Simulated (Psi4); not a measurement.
# B3LYP/def2-SVP (sweep point 8) run of GeH2 (SMILES [GeH2])

Aim: the vertical electron affinity of GeH2 at B3LYP/def2-SVP (sweep point 8), from 2 runs. 

The results are computed with Psi4 1.11.

4 further runs of the same task are left out: 4 set aside as unsound or not needed.

## 1. The structure to begin with

GeH2 has 3 atoms, charge 0, and is taken as a singlet. SMILES: `[GeH2]`. The coordinates come from a PBE0-D4/def2-TZVP relaxation.

Bond lengths: Ge1–H2 1.595 Å, Ge1–H3 1.594 Å. Angles: H2–Ge1–H3 90.6°.

## 2. A single-point energy at B3LYP/def2-SVP (sweep point 8)

Input file geh2.in:

```
memory 1600 mb

molecule geom {
  0 1
  Ge    -1.07733286     0.76552805    -0.49832078
  H      1.47965556     1.40520035     0.96187060
  H     -0.40232269    -2.17072840    -0.46354982
  units au
  symmetry c1
}

set {
  reference rks
  puream true
  scf_type pk
  dft_radial_points 250
  dft_spherical_points 1202
}

result, w = energy("b3lyp/def2-SVP", return_wfn=True)
print_variables()
```

The run is started by

```bash
$ psi4 -n 1 geh2.in geh2.out
```

geh2.out:

```text
[...]
  Running in c1 symmetry.
[...]
  Nuclear repulsion =   21.473702033599352
[...]
  Multiplicity = 1
[...]
  Nalpha       = 17
  Nbeta        = 17
[...]
    Number of basis functions: 42
[...]
   @RKS iter   1: -2076.67716365201795   -2.26981e+00   5.50085e-02 DIIS/ADIIS
[...]
   @RKS iter   8: -2077.93238770009248   -7.87622e-10   7.25695e-08 DIIS
[...]
    Orbital Energies [Eh]
    ---------------------
    Doubly Occupied:
       1A   -398.708102     2A    -49.775135     3A    -44.311507
       4A    -44.307946     5A    -44.307126     6A     -6.222850
       7A     -4.404622     8A     -4.392471     9A     -4.389418
      10A     -1.224357    11A     -1.221047    12A     -1.218507
      13A     -1.210936    14A     -1.208416    15A     -0.518763
      16A     -0.314366    17A     -0.245953
[...]
  @RKS Final Energy: -2077.93238770009248
   => Energetics <=
    Nuclear Repulsion Energy =             21.4737020335993520
    One-Electron Energy =               -2937.7632783719645886
    Two-Electron Energy =                 902.5205733103343846
    DFT Exchange-Correlation Energy =     -64.1633846720617100
    Empirical Dispersion Energy =           0.0000000000000000
    VV10 Nonlocal Energy =                  0.0000000000000000
    Total Energy =                      -2077.9323877000924767
[...]
 Multipole Moments:
 ------------------------------------------------------------------------------------
     Multipole            Electronic (a.u.)      Nuclear  (a.u.)        Total (a.u.)
 ------------------------------------------------------------------------------------
 L = 1.  Multiply by 2.5417464519 to convert [e a0] to [Debye]
 Dipole X            :         -1.9824210            1.9501117           -0.0323092
 Dipole Y            :          1.2873496           -1.2664574            0.0208923
 Dipole Z            :         -0.0000000           -0.0000000           -0.0000000
 Magnitude           :                                                    0.0384756
[...]
```

It took 16 s on 1 thread of Intel Xeon Platinum 8259CL at 2.50GHz (Skylake/Cascade Lake), shared host; peak memory 1.2 GiB.

## 3. The doublet anion at the same level

Input file job.dat:

```
memory 1600 MB

molecule geom {
  -1 2
  Ge    -1.07733286     0.76552805    -0.49832078
  H      1.47965556     1.40520035     0.96187060
  H     -0.40232269    -2.17072840    -0.46354982
  units au
  symmetry c1
}

set {
  basis                def2-SVP
  reference            uks
  puream               true
  scf_type             pk
  dft_radial_points    250
  dft_spherical_points 1202
  maxiter              150
}

E, wfn = energy('b3lyp', return_wfn=True)
```

The run is started by

```bash
$ psi4 job.dat job.out -n 1
```

job.out:

```text
[...]
  Running in c1 symmetry.
[...]
  Nuclear repulsion =   21.473702033599352
[...]
  Multiplicity = 2
[...]
  Nalpha       = 18
  Nbeta        = 17
[...]
    Number of basis functions: 42
[...]
   @UKS iter   1: -2076.38963548690481   -1.98228e+00   5.71363e-02 ADIIS/DIIS
[...]
   @UKS iter   9: -2077.96011250383845   -6.32645e-09   3.09817e-07 DIIS
[...]
   @S^2 Observed:                7.527846243E-01
[...]
    Orbital Energies [Eh]
    ---------------------
    Alpha Occupied:
       1A   -398.414660     2A    -49.481432     3A    -44.016505
       4A    -44.015317     5A    -44.014578     6A     -5.928877
       7A     -4.104466     8A     -4.102075     9A     -4.099240
      10A     -0.925613    11A     -0.924725    12A     -0.923203
      13A     -0.922353    14A     -0.920363    15A     -0.261185
      16A     -0.068011    17A      0.001245    18A      0.066274
    Alpha Virtual:
      19A      0.259646    20A      0.294278    21A      0.370805
      22A      0.523666    23A      0.543641    24A      0.575026
      25A      0.630137    26A      0.633282    27A      0.635409
[...]
  @UKS Final Energy: -2077.96011250383845
   => Energetics <=
    Nuclear Repulsion Energy =             21.4737020335993520
    One-Electron Energy =               -2947.5298378825032160
    Two-Electron Energy =                 912.4416205759007426
    DFT Exchange-Correlation Energy =     -64.3455972308352528
    Empirical Dispersion Energy =           0.0000000000000000
    VV10 Nonlocal Energy =                  0.0000000000000000
    Total Energy =                      -2077.9601125038384453
[...]
 Multipole Moments:
 ------------------------------------------------------------------------------------
     Multipole            Electronic (a.u.)      Nuclear  (a.u.)        Total (a.u.)
 ------------------------------------------------------------------------------------
 L = 1.  Multiply by 2.5417464519 to convert [e a0] to [Debye]
 Dipole X            :         -2.1341822            1.9501117           -0.1840704
 Dipole Y            :          1.3858810           -1.2664574            0.1194236
 Dipole Z            :         -0.0000000           -0.0000000           -0.0000000
 Magnitude           :                                                    0.2194172
[...]
```

Wall time 30 s (1 thread of Intel Xeon Platinum 8259CL at 2.50GHz (Skylake/Cascade Lake), shared host); peak memory 1.2 GiB.

## 4. Results

Level: B3LYP/def2-SVP (sweep point 8).

| quantity | value |
| --- | --- |
| singlet GeH2: total energy | -2077.93239 Eh |
| singlet GeH2: dipole moment | 0.10 D |
| singlet GeH2: HOMO energy | -6.69 eV |
| singlet GeH2: LUMO energy | -3.27 eV |
| singlet GeH2: HOMO–LUMO gap | 3.43 eV |
| doublet anion: total energy | -2077.96011 Eh |
| doublet anion: HOMO energy (highest over α and β) | 1.80 eV |
| doublet anion: LUMO energy (lowest over α and β) | 4.34 eV |
| doublet anion: ⟨S²⟩ | 0.753 |
| vertical electron affinity (to the doublet anion) | 0.754 eV |

What this shows: At fixed nuclei the extra electron is bound by 0.75 eV (72.8 kJ/mol). The basis has no diffuse functions, so the error can be as large as this value. The HOMO (doublet anion) lies at positive energy, 1.80 eV; only total energies tell whether the electron is bound.
